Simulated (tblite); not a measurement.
# IPEA1-xTB run of C4H12Ge (tetramethylgermane)

What is the energy change on altering one bond length of C4H12Ge (tetramethylgermane) at IPEA1-xTB? 

The calculation is run with tblite 0.8.0.

15 further runs of the same task are left out: 15 set aside as unsound or not needed.

## 1. The structure to begin with

C4H12Ge has 17 atoms, charge 0, and is taken as a singlet. SMILES: `[CH3][Ge]([CH3])([CH3])[CH3]`. Geometry: relaxed at PBE0-D4/def2-TZVP.

Bond lengths: C1–Ge2 1.959 Å, Ge2–C3 1.959 Å, Ge2–C4 1.959 Å, Ge2–C5 1.959 Å, C1–H6 1.092 Å, C1–H7 1.092 Å, C1–H8 1.092 Å, C3–H9 1.092 Å, C3–H10 1.092 Å, C3–H11 1.092 Å, C4–H12 1.092 Å, C4–H13 1.092 Å, C4–H14 1.092 Å, C5–H15 1.092 Å, C5–H16 1.092 Å, C5–H17 1.092 Å. Some angles: C1–Ge2–C3 109.5°, C1–Ge2–C4 109.5°, C1–Ge2–C5 109.5°, C3–Ge2–C4 109.5°, C3–Ge2–C5 109.5°, C4–Ge2–C5 109.5°, Ge2–C1–H6 110.7°, Ge2–C1–H7 110.7°, Ge2–C1–H8 110.7°, Ge2–C3–H9 110.7°.

## 2. Energy and gradient at IPEA1-xTB

run.py

```python
import json
import numpy as np
from tblite.interface import Calculator

symbols = ["C", "Ge", "C", "C", "C", "H", "H", "H", "H", "H", "H", "H", "H", "H", "H", "H", "H"]
numbers = np.array([6, 32, 6, 6, 6, 1, 1, 1, 1, 1, 1, 1, 1, 1, 1, 1, 1])
positions = np.array([  # bohr
    [-0.694437, 1.357126, -3.372840],
    [-0.000094, 0.000113, 0.000076],
    [3.590272, 0.432880, 0.788885],
    [-0.855441, -3.600155, 0.081636],
    [-2.040394, 1.810150, 2.502319],
    [-0.230528, 3.365753, -3.459087],
    [0.426492, 0.373108, -4.798487],
    [-2.689005, 1.133307, -3.851167],
    [4.018333, -0.311805, 2.664911],
    [4.108038, 2.429810, 0.752546],
    [4.762960, -0.564027, -0.585248],
    [-0.480293, -4.395446, 1.948213],
    [0.261784, -4.645476, -1.302739],
    [-2.852542, -3.883935, -0.352415],
    [-4.051686, 1.593209, 2.096198],
    [-1.681705, 1.081301, 4.398980],
    [-1.591735, 3.824031, 2.488240],
])

calculator = Calculator("IPEA1-xTB", numbers, positions, charge=0, uhf=0)
calculator.set("verbosity", 0)
calculator.set("accuracy", 0.1)
calculator.add("spin-polarization", 1.0)
sp = calculator.singlepoint()

print(f"total energy: {sp.get('energy') * 27.211386:.8f} eV")
eps = np.atleast_2d(sp.get("orbital-energies")) * 27.211386
occ = np.atleast_2d(sp.get("orbital-occupations"))
filled = occ.sum(axis=0) if eps.shape[0] == 1 else occ[0]
homo = np.nonzero(filled > 0.5)[0].max()
print("  MO   occupation   energy/eV")
for i in range(max(0, homo - 4), min(eps.shape[1], homo + 5)):
    print(f"{i + 1:4d} {filled[i]:10.4f} {eps[0, i]:12.4f}")
mu = sp.get("dipole") * 2.541746
print(f"|mu|: {np.linalg.norm(mu):.4f} D, components " + " ".join(f"{c:.4f}" for c in mu))
q = sp.get("charges")
g = sp.get("gradient")
print("atom     charge      dE/dx        dE/dy        dE/dz   (Eh/bohr)")
for i, s in enumerate(symbols):
    print(f"{s:<2}{i + 1:<3} {q[i]:9.4f} {g[i, 0]:12.7f} {g[i, 1]:12.7f} {g[i, 2]:12.7f}")
print(f"gradient norm {np.linalg.norm(g):.6f} Eh/bohr")
out = {k: np.asarray(sp.get(k)).tolist() for k in ("energy", "gradient", "charges", "dipole", "orbital-energies", "orbital-occupations")}
out.update(symbols=symbols, positions=(positions * 0.529177210903).tolist())
json.dump(out, open("results.json", "w"))
```

The run is started by

```
$ python run.py
```

The log of the run:

```text
total energy: -507.43950588 eV
  MO   occupation   energy/eV
  12     1.0000     -14.1701
  13     1.0000     -14.1700
  14     1.0000     -12.0277
  15     1.0000     -12.0274
  16     1.0000     -12.0272
  17     0.0000      -5.6230
  18     0.0000      -4.7573
  19     0.0000      -4.7571
  20     0.0000      -4.7569
|mu|: 0.0005 D, components -0.0003 0.0004 0.0003
atom     charge      dE/dx        dE/dy        dE/dz   (Eh/bohr)
C 1     -0.0697   -0.0006289    0.0012270   -0.0030553
Ge2     -0.2737   -0.0000075    0.0000087    0.0000043
C 3     -0.0697    0.0032557    0.0003941    0.0007057
C 4     -0.0697   -0.0007661   -0.0032510    0.0000759
C 5     -0.0697   -0.0018471    0.0016419    0.0022709
H 6      0.0460   -0.0002000   -0.0072761    0.0051786
H 7      0.0460   -0.0019288    0.0005980    0.0086973
H 8      0.0460    0.0062696   -0.0014046    0.0062122
H 9      0.0460   -0.0063972    0.0013214   -0.0060908
H 10     0.0460   -0.0066397   -0.0058974   -0.0010634
H 11     0.0460   -0.0083478    0.0019846    0.0024567
H 12     0.0460    0.0002738    0.0073734   -0.0050198
H 13     0.0460   -0.0016743    0.0080237    0.0035115
H 14     0.0460    0.0064970    0.0060356    0.0010189
H 15     0.0460    0.0082774   -0.0020849   -0.0026037
H 16     0.0460    0.0020500   -0.0007383   -0.0086631
H 17     0.0460    0.0018139   -0.0079559   -0.0036358
gradient norm 0.031651 Eh/bohr
```

Run time: 0.12 s. Hardware: 1 thread of Arm Neoverse V2, shared host.

## 3. The distorted shape

input.xyz

```xyz
17

C      0.478011     0.838301    -1.601070
Ge     0.845441     0.120201     0.183800
C      2.745381     0.349211     0.601220
C      0.392811    -1.784979     0.226960
C     -0.234239     1.078031     1.507930
H      0.723501     1.901221    -1.646710
H      1.071181     0.317581    -2.355490
H     -0.577469     0.719861    -1.854190
H      2.971901    -0.044859     1.593970
H      3.019371     1.405941     0.581990
H      3.365941    -0.178329    -0.125940
H      0.591331    -2.205829     1.214710
H      0.984021    -2.338139    -0.505620
H     -1.509500    -2.055290    -0.186490
H     -1.298569     0.963231     1.293020
H     -0.044429     0.692341     2.511600
H      0.003181     2.143731     1.500480
```

calc.py

```python
import json
import numpy as np
from tblite.interface import Calculator
from tblite.interface import symbols_to_numbers

symbols = list(map(str, np.loadtxt("input.xyz", skiprows=2, usecols=0, dtype=str, ndmin=1)))
numbers = np.array(symbols_to_numbers(symbols))
positions = np.loadtxt("input.xyz", skiprows=2, usecols=(1, 2, 3), ndmin=2) / 0.5291772

calc = Calculator("IPEA1-xTB", numbers, positions, charge=0, uhf=0)
calc.set("verbosity", 0)
calc.set("accuracy", 0.1)
calc.add("spin-polarization", 1.0)
result = calc.singlepoint()

print(f"Total energy: {result.get('energy') * 627.5095:.8f} kcal/mol")
eps = np.atleast_2d(result.get("orbital-energies")) * 27.211386
occ = np.atleast_2d(result.get("orbital-occupations"))
filled = occ.sum(axis=0) if eps.shape[0] == 1 else occ[0]
homo = np.nonzero(filled > 0.5)[0].max()
print("  MO   occupation   energy/eV")
for i in range(max(0, homo - 4), min(eps.shape[1], homo + 5)):
    print(f"{i + 1:4d} {filled[i]:10.4f} {eps[0, i]:12.4f}")
mu = result.get("dipole") * 2.541746
print(f"dipole: {np.linalg.norm(mu):.4f} D, components " + " ".join(f"{c:.4f}" for c in mu))
q = result.get("charges")
g = result.get("gradient")
print("atom     charge      dE/dx        dE/dy        dE/dz   (Eh/bohr)")
for i, s in enumerate(symbols):
    print(f"{s:<2}{i + 1:<3} {q[i]:9.4f} {g[i, 0]:12.7f} {g[i, 1]:12.7f} {g[i, 2]:12.7f}")
print(f"gradient norm {np.linalg.norm(g):.6f} Eh/bohr")
out = {k: np.asarray(result.get(k)).tolist() for k in ("energy", "gradient", "charges", "dipole", "orbital-energies", "orbital-occupations")}
out.update(symbols=symbols, positions=(positions * 0.529177210903).tolist())
json.dump(out, open("results.json", "w"))
```

The run is started by

```
$ python calc.py
```

The log of the run:

```text
Total energy: -11610.75900539 kcal/mol
  MO   occupation   energy/eV
  12     1.0000     -14.1491
  13     1.0000     -13.1613
  14     1.0000     -12.1593
  15     1.0000     -11.9876
  16     1.0000     -11.8679
  17     0.0000      -7.9640
  18     0.0000      -5.4926
  19     0.0000      -4.7598
  20     0.0000      -4.7132
dipole: 2.1119 D, components 1.9867 0.5884 0.4087
atom     charge      dE/dx        dE/dy        dE/dz   (Eh/bohr)
C 1     -0.0704   -0.0012117    0.0027474   -0.0041853
Ge2     -0.2732    0.0186235    0.0053939    0.0038474
C 3     -0.0643   -0.0000975    0.0035939   -0.0003090
C 4     -0.0187    0.0356899   -0.0054396    0.0085656
C 5     -0.0704   -0.0028130    0.0032872    0.0028028
H 6      0.0448   -0.0004037   -0.0067730    0.0045548
H 7      0.0426   -0.0016851    0.0003255    0.0086728
H 8      0.0384    0.0061677   -0.0011579    0.0058034
H 9      0.0483   -0.0064110    0.0008565   -0.0052349
H 10     0.0487   -0.0040087   -0.0035443   -0.0006430
H 11     0.0483   -0.0080075    0.0013982    0.0017568
H 12     0.0466    0.0148718    0.0093804    0.0009118
H 13     0.0466    0.0141126    0.0096306    0.0042377
H 14     0.0069   -0.0764713   -0.0095448   -0.0167223
H 15     0.0384    0.0080168   -0.0017834   -0.0023193
H 16     0.0425    0.0022497   -0.0009954   -0.0084960
H 17     0.0448    0.0013775   -0.0073752   -0.0032433
gradient norm 0.096309 Eh/bohr
```

Run time: 0.14 s. Hardware: 1 thread of Arm Neoverse V2, shared host.

## 4. Results

At IPEA1-xTB:

| quantity | value |
| --- | --- |
| first shape: total energy | -18.64806 Eh |
| first shape: dipole moment | 0.00 D |
| first shape: HOMO energy | -12.03 eV |
| first shape: LUMO energy | -5.62 eV |
| first shape: HOMO–LUMO gap | 6.40 eV |
| first shape: largest force on an atom | 0.460 eV/Å |
| distorted shape: total energy | -18.50292 Eh |
| distorted shape: dipole moment | 2.11 D |
| distorted shape: HOMO energy | -11.87 eV |
| distorted shape: LUMO energy | -7.96 eV |
| distorted shape: HOMO–LUMO gap | 3.90 eV |
| distorted shape: largest force on an atom | 4.055 eV/Å |
| energy change with the C4–H14 bond stretched from 1.092 to 1.965 Å | 3.949 eV |

With the C4–H14 bond stretched from 1.092 to 1.965 Å the energy rises by 3.95 eV (381 kJ/mol). The first shape isn't relaxed at this level, so the change isn't measured from a minimum. The largest force (first shape) is 0.46 eV/Å: the shape isn't a stationary point for this species at this level.
